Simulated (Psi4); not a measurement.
# GeH3O (SMILES [O][GeH3]) at UCCSD/def2-TZVP, part 2 of 2

Psi4 1.11. The steps go on from the part before.

**3. The quartet at the same level**

File calc.inp:

```
memory 2200 mb

molecule {
  0 4
  O     -1.443900     0.418600     0.777300
  Ge     0.072300    -0.056300    -0.056900
  H     -0.162200    -0.091200    -1.574700
  H      0.548000    -1.418100     0.471500
  H      1.035700     1.073400     0.341400
  units angstrom
  symmetry c1
  no_reorient
  no_com
}

set {
  basis def2-TZVP
  reference uhf
  puream true
  e_convergence 1e-09
  d_convergence 1e-08
  scf_type pk
  num_frozen_docc 10
  maxiter 100
}

energy("ccsd")
```

Started as:

```bash
psi4 calc.inp calc.out -n 1
```

calc.out:

```text
Psi4 1.11 release

   => Loading Basis Set <=

    Name: DEF2-TZVP
    Role: ORBITAL
    Keyword: BASIS

         ---------------------------------------------------------
                                   SCF
                              UHF Reference
                        1 Threads,   2098 MiB Core
         ---------------------------------------------------------

  ==> Geometry <==

    Molecular point group: c1
    Full point group: C1

    Geometry (in Angstrom), charge = 0, multiplicity = 4:

       Center              X                  Y                   Z               Mass
    ------------   -----------------  -----------------  -----------------  -----------------
         O           -1.443900000000     0.418600000000     0.777300000000    15.994914619570
         GE           0.072300000000    -0.056300000000    -0.056900000000    73.921177761000
         H           -0.162200000000    -0.091200000000    -1.574700000000     1.007825032230
         H            0.548000000000    -1.418100000000     0.471500000000     1.007825032230
         H            1.035700000000     1.073400000000     0.341400000000     1.007825032230

  Running in c1 symmetry.

  Rotational constants: A =      2.55987  B =      0.33193  C =      0.33139 [cm^-1]
  Rotational constants: A =  76742.93290  B =   9951.01844  C =   9934.74164 [MHz]
  Nuclear repulsion =  113.909881399441815

  Charge       = 0
  Multiplicity = 4
  Electrons    = 43
  Nalpha       = 23
  Nbeta        = 20

  ==> Algorithm <==

  SCF Algorithm Type is PK.
  DIIS enabled.
  MOM disabled.
  Fractional occupation disabled.
  Guess Type is SAD.
  Energy threshold   = 1.00e-09
  Density threshold  = 1.00e-08
  Integral threshold = 1.00e-12

  ==> Primary Basis <==

  Basis Set: DEF2-TZVP
    Blend: DEF2-TZVP
    Number of shells: 39
    Number of basis functions: 97
    Number of Cartesian functions: 109
    Spherical Harmonics?: true
    Max angular momentum: 3

  ==> Integral Setup <==

  Using in-core PK algorithm.
   Calculation information:
      Number of atoms:                   5
      Number of AO shells:              39
      Number of primitives:             76
      Number of atomic orbitals:       109
      Number of basis functions:        97

      Integral cutoff                 1.00e-12
      Number of threads:                 1

  Performing in-core PK
  Using 22595762 doubles for integral storage.
  We computed 292187 shell quartets total.
  Whereas there are 304590 unique shell quartets.

  ==> DiskJK: Disk-Based J/K Matrices <==

    J tasked:                  Yes
    K tasked:                  Yes
    wK tasked:                  No
    Memory [MiB]:             1573
    Schwarz Cutoff:          1E-12

  Minimum eigenvalue in the overlap matrix is 5.5870544067E-03.
  Reciprocal condition number of the overlap matrix is 1.1728695667E-03.
    Using symmetric orthogonalization.

  ==> Pre-Iterations <==

  SCF Guess: Superposition of Atomic Densities via on-the-fly atomic UHF (no occupation information).

   -------------------------
    Irrep   Nso     Nmo
   -------------------------
     A         97      97
   -------------------------
    Total      97      97
   -------------------------

  ==> Iterations <==

                        Total Energy        Delta E     RMS |[F,P]|

   @UHF iter SAD: -2147.45842761265749   -2.14746e+03   0.00000e+00
   @UHF iter   1: -2150.32912363637934   -2.87070e+00   2.87519e-02 DIIS/ADIIS
   @UHF iter   2: -2150.76877713825616   -4.39654e-01   2.76380e-02 DIIS/ADIIS
   @UHF iter   3: -2151.71459773584502   -9.45821e-01   1.92860e-03 DIIS/ADIIS
   @UHF iter   4: -2151.73293099314060   -1.83333e-02   5.32363e-04 DIIS/ADIIS
   @UHF iter   5: -2151.73758803503006   -4.65704e-03   2.60534e-04 DIIS/ADIIS
   @UHF iter   6: -2151.73917569867308   -1.58766e-03   1.27491e-04 DIIS/ADIIS
   @UHF iter   7: -2151.73965296641654   -4.77268e-04   6.52738e-05 DIIS
   @UHF iter   8: -2151.73979574022451   -1.42774e-04   2.87431e-05 DIIS
   @UHF iter   9: -2151.73982108654445   -2.53463e-05   1.09946e-05 DIIS
   @UHF iter  10: -2151.73982462437880   -3.53783e-06   6.08359e-06 DIIS
   @UHF iter  11: -2151.73982595136476   -1.32699e-06   4.70058e-06 DIIS
   @UHF iter  12: -2151.73982710913651   -1.15777e-06   3.74327e-06 DIIS
   @UHF iter  13: -2151.73982869532483   -1.58619e-06   1.86121e-06 DIIS
   @UHF iter  14: -2151.73982906819674   -3.72872e-07   4.75461e-07 DIIS
   @UHF iter  15: -2151.73982908021844   -1.20217e-08   1.56693e-07 DIIS
   @UHF iter  16: -2151.73982908128301   -1.06456e-09   7.45546e-08 DIIS
   @UHF iter  17: -2151.73982908156131   -2.78305e-10   3.94011e-08 DIIS
   @UHF iter  18: -2151.73982908165817   -9.68612e-11   1.98387e-08 DIIS
   @UHF iter  19: -2151.73982908168136   -2.31921e-11   8.54418e-09 DIIS
  Energy and wave function converged.

  ==> Post-Iterations <==

   @Spin Contamination Metric:   1.464279999E-02
   @S^2 Expected:                3.750000000E+00
   @S^2 Observed:                3.764642800E+00
   @S   Expected:                1.500000000E+00
   @S   Observed:                1.500000000E+00

    Orbital Energies [Eh]
    ---------------------

    Alpha Occupied:

       1A   -405.230331     2A    -52.139536     3A    -46.228864
       4A    -46.226129     5A    -46.226069     6A    -20.841196
       7A     -7.186983     8A     -5.167018     9A     -5.160306
[... 4 lines of this table left out ...]
      22A     -0.472816    23A     -0.152744

    Alpha Virtual:

      24A      0.152350    25A      0.166236    26A      0.168515
      27A      0.274798    28A      0.295090    29A      0.301380
      30A      0.303707    31A      0.305455    32A      0.385740
[... 21 lines of this table left out ...]
      96A      7.190139    97A     44.677130

    Beta Occupied:

       1A   -405.229056     2A    -52.138335     3A    -46.225768
       4A    -46.225689     5A    -46.225409     6A    -20.750134
       7A     -7.183517     8A     -5.160956     9A     -5.158709
      10A     -5.157818    11A     -1.644218    12A     -1.632900
      13A     -1.631805    14A     -1.630389    15A     -1.629209
      16A     -1.237011    17A     -0.756736    18A     -0.599551
      19A     -0.470113    20A     -0.466695

    Beta Virtual:

      21A     -0.026646    22A     -0.023455    23A      0.134358
      24A      0.169597    25A      0.201157    26A      0.203284
      27A      0.307065    28A      0.308572    29A      0.335670
[... 22 lines of this table left out ...]
      96A      7.265572    97A     44.732396

    Final Occupation by Irrep:
              A
    DOCC [    20 ]
    SOCC [     3 ]
    NA   [    23 ]
    NB   [    20 ]

  @UHF Final Energy: -2151.73982908168136

   => Energetics <=

    Nuclear Repulsion Energy =            113.9098813994418151
    One-Electron Energy =               -3226.4820342021312172
    Two-Electron Energy =                 960.8323237210079242
    Total Energy =                      -2151.7398290816813642

  UHF NO Occupations:
  HONO-2 :   21  A 1.0000000
  HONO-1 :   22  A 1.0000000
  HONO-0 :   23  A 1.0000000
  LUNO+0 :   24  A 0.0044295
  LUNO+1 :   25  A 0.0015071
  LUNO+2 :   26  A 0.0006473
  LUNO+3 :   27  A 0.0003994

Computation Completed

Properties will be evaluated at   0.000000,   0.000000,   0.000000 [a0]

Properties computed using the SCF density matrix

 Multipole Moments:

 ------------------------------------------------------------------------------------
     Multipole            Electronic (a.u.)      Nuclear  (a.u.)        Total (a.u.)
 ------------------------------------------------------------------------------------

 L = 1.  Multiply by 2.5417464519 to convert [e a0] to [Debye]
 Dipole X            :         13.9295679          -14.7702884           -0.8407205
 Dipole Y            :         -1.7343266            2.1000526            0.3657260
 Dipole Z            :         -6.3417523            6.8706662            0.5289140
 Magnitude           :                                                    1.0584500

 ------------------------------------------------------------------------------------

	total time  =          4 seconds =       0.07 minutes
 MINTS: Wrapper to libmints.

   Calculation information:
      Number of threads:                 1
      Number of atoms:                   5
      Number of AO shells:              39
      Number of SO shells:              39
      Number of primitives:             76
      Number of atomic orbitals:       109
      Number of basis functions:        97

      Number of irreps:                  1
      Integral cutoff                 1.00e-12
      Number of functions per irrep: [  97 ]

 OEINTS: Overlap, kinetic, potential, dipole, and quadrupole integrals
         stored in file 35.

      Computing two-electron integrals...done
      Computed 10343380 non-zero two-electron integrals.
        Stored in file 33.

	Wfn Parameters:
	--------------------
	Wavefunction         = CCSD
	Number of irreps     = 1
	Number of MOs        = 97
	Number of active MOs = 87
	AO-Basis             = NONE
	Semicanonical        = false
	Reference            = UHF
	Print Level          = 1

	IRREP	# MOs	# FZDC	# DOCC	# SOCC	# VIRT	# FZVR
	-----	-----	------	------	------	------	------
	 A	   97	    10	    10	    3	    74	    0
	Transforming integrals...
	IWL integrals will be deleted.
	(OO|OO)...
	Presorting SO-basis two-electron integrals.
	Sorting File: SO Ints (nn|nn) nbuckets = 1
	Constructing frozen core operators
	Starting AA/AB first half-transformation.
	Sorting AA/AB half-transformed integrals.
	Starting BB first half-transformation.
	Sorting BB half-transformed integrals.
	First half integral transformation complete.
	Starting AA second half-transformation.
	Starting AB second half-transformation.
	Starting BB second half-transformation.
	Two-electron integral transformation complete.
	(OO|OV)...
	Starting AA second half-transformation.
	Starting AB second half-transformation.
	Starting BB second half-transformation.
	Two-electron integral transformation complete.
	(OO|VV)...
	Starting AA second half-transformation.
	Starting AB second half-transformation.
	Starting BB second half-transformation.
	Two-electron integral transformation complete.
	(OV|OO)...
	Starting AA/AB first half-transformation.
	Sorting AA/AB half-transformed integrals.
	Starting BB first half-transformation.
	Sorting BB half-transformed integrals.
	First half integral transformation complete.
	Starting AA second half-transformation.
	Starting AB second half-transformation.
	Starting BB second half-transformation.
	Two-electron integral transformation complete.
	(OV|OV)...
	Starting AA second half-transformation.
	Starting AB second half-transformation.
	Starting BB second half-transformation.
	Two-electron integral transformation complete.
	(OV|VV)...
	Starting AA second half-transformation.
	Starting AB second half-transformation.
	Starting BB second half-transformation.
	Two-electron integral transformation complete.
	(VV|OO)...
	Starting AA/AB first half-transformation.
	Sorting AA/AB half-transformed integrals.
	Starting BB first half-transformation.
	Sorting BB half-transformed integrals.
	First half integral transformation complete.
	Starting AA second half-transformation.
	Starting AB second half-transformation.
	Starting BB second half-transformation.
	Two-electron integral transformation complete.
	(VV|OV)...
	Starting AA second half-transformation.
	Starting AB second half-transformation.
	Starting BB second half-transformation.
	Two-electron integral transformation complete.
	(VV|VV)...
	Starting AA second half-transformation.
	Starting AB second half-transformation.
	Starting BB second half-transformation.
	Two-electron integral transformation complete.
	Frozen core energy     =  -2110.05572847914709

	Size of irrep 0 of <AB|CD> integrals:      7.295 (MW) /     58.363 (MB)
	Total:                                     7.295 (MW) /     58.363 (MB)

	Size of irrep 0 of <ab|cd> integrals:      8.561 (MW) /     68.492 (MB)
	Total:                                     8.561 (MW) /     68.492 (MB)

	Size of irrep 0 of <Ab|Cd> integrals:     32.467 (MW) /    259.738 (MB)
	Total:                                    32.467 (MW) /    259.738 (MB)

	Size of irrep 0 of <IA|BC> integrals:      5.268 (MW) /     42.143 (MB)
	Total:                                     5.268 (MW) /     42.143 (MB)

	Size of irrep 0 of <ia|bc> integrals:      4.565 (MW) /     36.523 (MB)
	Total:                                     4.565 (MW) /     36.523 (MB)

	Size of irrep 0 of <Ia|Bc> integrals:      5.704 (MW) /     45.630 (MB)
	Total:                                     5.704 (MW) /     45.630 (MB)

	Size of irrep 0 of <iA|bC> integrals:      4.217 (MW) /     33.732 (MB)
	Total:                                     4.217 (MW) /     33.732 (MB)

	Size of irrep 0 of tIjAb amplitudes:       0.741 (MW) /      5.926 (MB)
	Total:                                     0.741 (MW) /      5.926 (MB)

	Nuclear Rep. energy          =    113.90988139944182
	SCF energy                   =  -2151.73982908168136
	One-electron energy          =   -285.39262511958452
	Two-electron (AA) energy     =     35.39424216161199
	Two-electron (BB) energy     =     24.15152207127678
	Two-electron (AB) energy     =     70.25287888470898
	Two-electron energy          =    129.79864311759775
	Reference energy             =  -2151.73982908169182

	total time  =         13 seconds =       0.22 minutes
            **************************
            *                        *
            *        CCENERGY        *
            *                        *
            **************************

    Nuclear Rep. energy (wfn)     =  113.909881399441815
    SCF energy          (wfn)     = -2151.739829081681364
    Reference energy    (file100) = -2151.739829081691823

    Input parameters:
    -----------------
    Wave function   =     CCSD
    Reference wfn   =     UHF
    Brueckner       =     No
    Memory (Mbytes) =     2200.0
    Maxiter         =    100
    R_Convergence   =     1.0e-07
    E_Convergence   =     1.0e-09
    Restart         =     Yes
    DIIS            =     Yes
    AO Basis        =     NONE
    ABCD            =     NEW
    Cache Level     =     2
    Cache Type      =     LRU
    Print Level     =     1
    Num. of threads =     1
    # Amps to Print =     10
    Print MP2 Amps? =     No
    Analyze T2 Amps =     No
    Print Pair Ener =     No
    Local CC        =     No
    SCS-MP2         =     False
    SCSN-MP2        =     False
    SCS-CCSD        =     False

MP2 correlation energy -0.4098949094690618
                Solving CC Amplitude Equations
                ------------------------------
  Iter             Energy              RMS        T1Diag      D1Diag    New D1Diag    D2Diag
  ----     ---------------------    ---------   ----------  ----------  ----------   --------
     0        -0.409894909469062    0.000e+00    0.000000    0.000000    0.000000    0.000000
     1        -0.424837471376440    1.045e-01    0.018607    0.000000    0.000000    0.000000
     2        -0.442142019580980    4.062e-02    0.024090    0.000000    0.000000    0.000000
[... 26 lines of this table left out ...]
    29        -0.449625534940768    3.419e-08    0.064815    0.000000    0.000000    0.000000

    Iterations converged.

    Largest TIA Amplitudes:
             12   1         0.0190096304
              7   2        -0.0176601815
              6   1         0.0159512378
              8   0         0.0144394294
              9   8        -0.0139505490
             12   3        -0.0131397058
              6   6         0.0124261299
             12  11         0.0113562359
              7  13        -0.0113206730
              8   8         0.0112509602

    Largest Tia Amplitudes:
              8   1        -0.2089284163
              9   0         0.2047682581
              8  10         0.0244311953
              9  19         0.0236884701
              9   9         0.0233552475
              8  20         0.0230805753
              6   3         0.0224111531
              7   2        -0.0214622209
              8  13        -0.0189013453
              7   8         0.0178204573

    Largest TIJAB Amplitudes:
     12  10   6   3         0.0195466961
     12  11   4   3         0.0177363006
     12  10   6   1         0.0177107873
     12  10   4   2        -0.0170183892
     12  11   4   1        -0.0163831102
     12  11   4   0         0.0159875125
     12  11   6   2        -0.0156659252
      7   6  32  31        -0.0143903848
     12  11   8   4        -0.0140494759
     12  11   7   3         0.0130251917

    Largest Tijab Amplitudes:
      9   8   1   0        -0.0349017734
      8   7   2   1        -0.0279897805
      9   7   2   0         0.0277808778
      8   7  11   1        -0.0180018058
      9   7  11   0         0.0164560701
      8   6   3   1         0.0164523782
      9   6   3   0        -0.0158782412
      9   7   8   0        -0.0151944078
      9   8   4   0        -0.0143424501
      8   7   8   1         0.0140420143

    Largest TIjAb Amplitudes:
     12   8   3   1         0.0418965792
     12   9   3   0        -0.0341051648
     11   9   2   0        -0.0340544829
     10   8   1   1         0.0340043733
     12   7   3   2        -0.0288526263
      9   8   8   1         0.0260084187
      9   9   8   0        -0.0248452251
      7   9   2   0        -0.0248014840
     10   8   1   4        -0.0239713196
     11   9   2   5         0.0235191030

    SCF energy       (wfn)                    = -2151.739829081681364
    Reference energy (file100)                = -2151.739829081691823

    Opposite-spin MP2 correlation energy      =   -0.297369660064371
    Same-spin MP2 correlation energy          =   -0.112525249404690
    Singles MP2 correlation energy            =   -0.000000000000000
    MP2 correlation energy                    =   -0.409894909469062
      * MP2 total energy                      = -2152.149723991160954

    Opposite-spin CCSD correlation energy     =   -0.337918600852704
    Same-spin CCSD correlation energy         =   -0.111706934088064
    Singles CCSD correlation energy           =   -0.000000000000000
    CCSD correlation energy                   =   -0.449625534940768
      * CCSD total energy                     = -2152.189454616632702

    Psi4 run time: 0:02:15.48
```

Wall time 2.3 min (1 thread of Intel Xeon Platinum 8259CL at 2.50GHz (Skylake/Cascade Lake), shared host); peak memory 0.74 GiB.

**4. Outcome**

The summary covers parts 1 to 2.

At UCCSD/def2-TZVP, 10 core orbitals frozen:

```
                                                           quantity           value
                                              doublet: total energy  -2152.43248 Eh
doublet: HOMO energy (Hartree–Fock orbitals) (highest over α and β)       -12.34 eV
 doublet: LUMO energy (Hartree–Fock orbitals) (lowest over α and β)         2.07 eV
              doublet: correlation energy (10 core orbitals frozen)      -465.7 mEh
                         doublet: ⟨S²⟩ of the reference determinant           0.758
                                             doublet: T1 diagnostic           0.022
                                              quartet: total energy  -2152.18945 Eh
quartet: HOMO energy (Hartree–Fock orbitals) (highest over α and β)        -4.16 eV
 quartet: LUMO energy (Hartree–Fock orbitals) (lowest over α and β)        -0.73 eV
              quartet: correlation energy (10 core orbitals frozen)      -449.6 mEh
                         quartet: ⟨S²⟩ of the reference determinant           3.765
                                             quartet: T1 diagnostic           0.065
                   vertical energy of the quartet above the doublet        6.613 eV
```

What this shows: At this shape the quartet lies 6.61 eV (638 kJ/mol) above the doublet. The T1 diagnostic (quartet) of 0.065 is above the customary mark for such species, so a single reference may not serve.
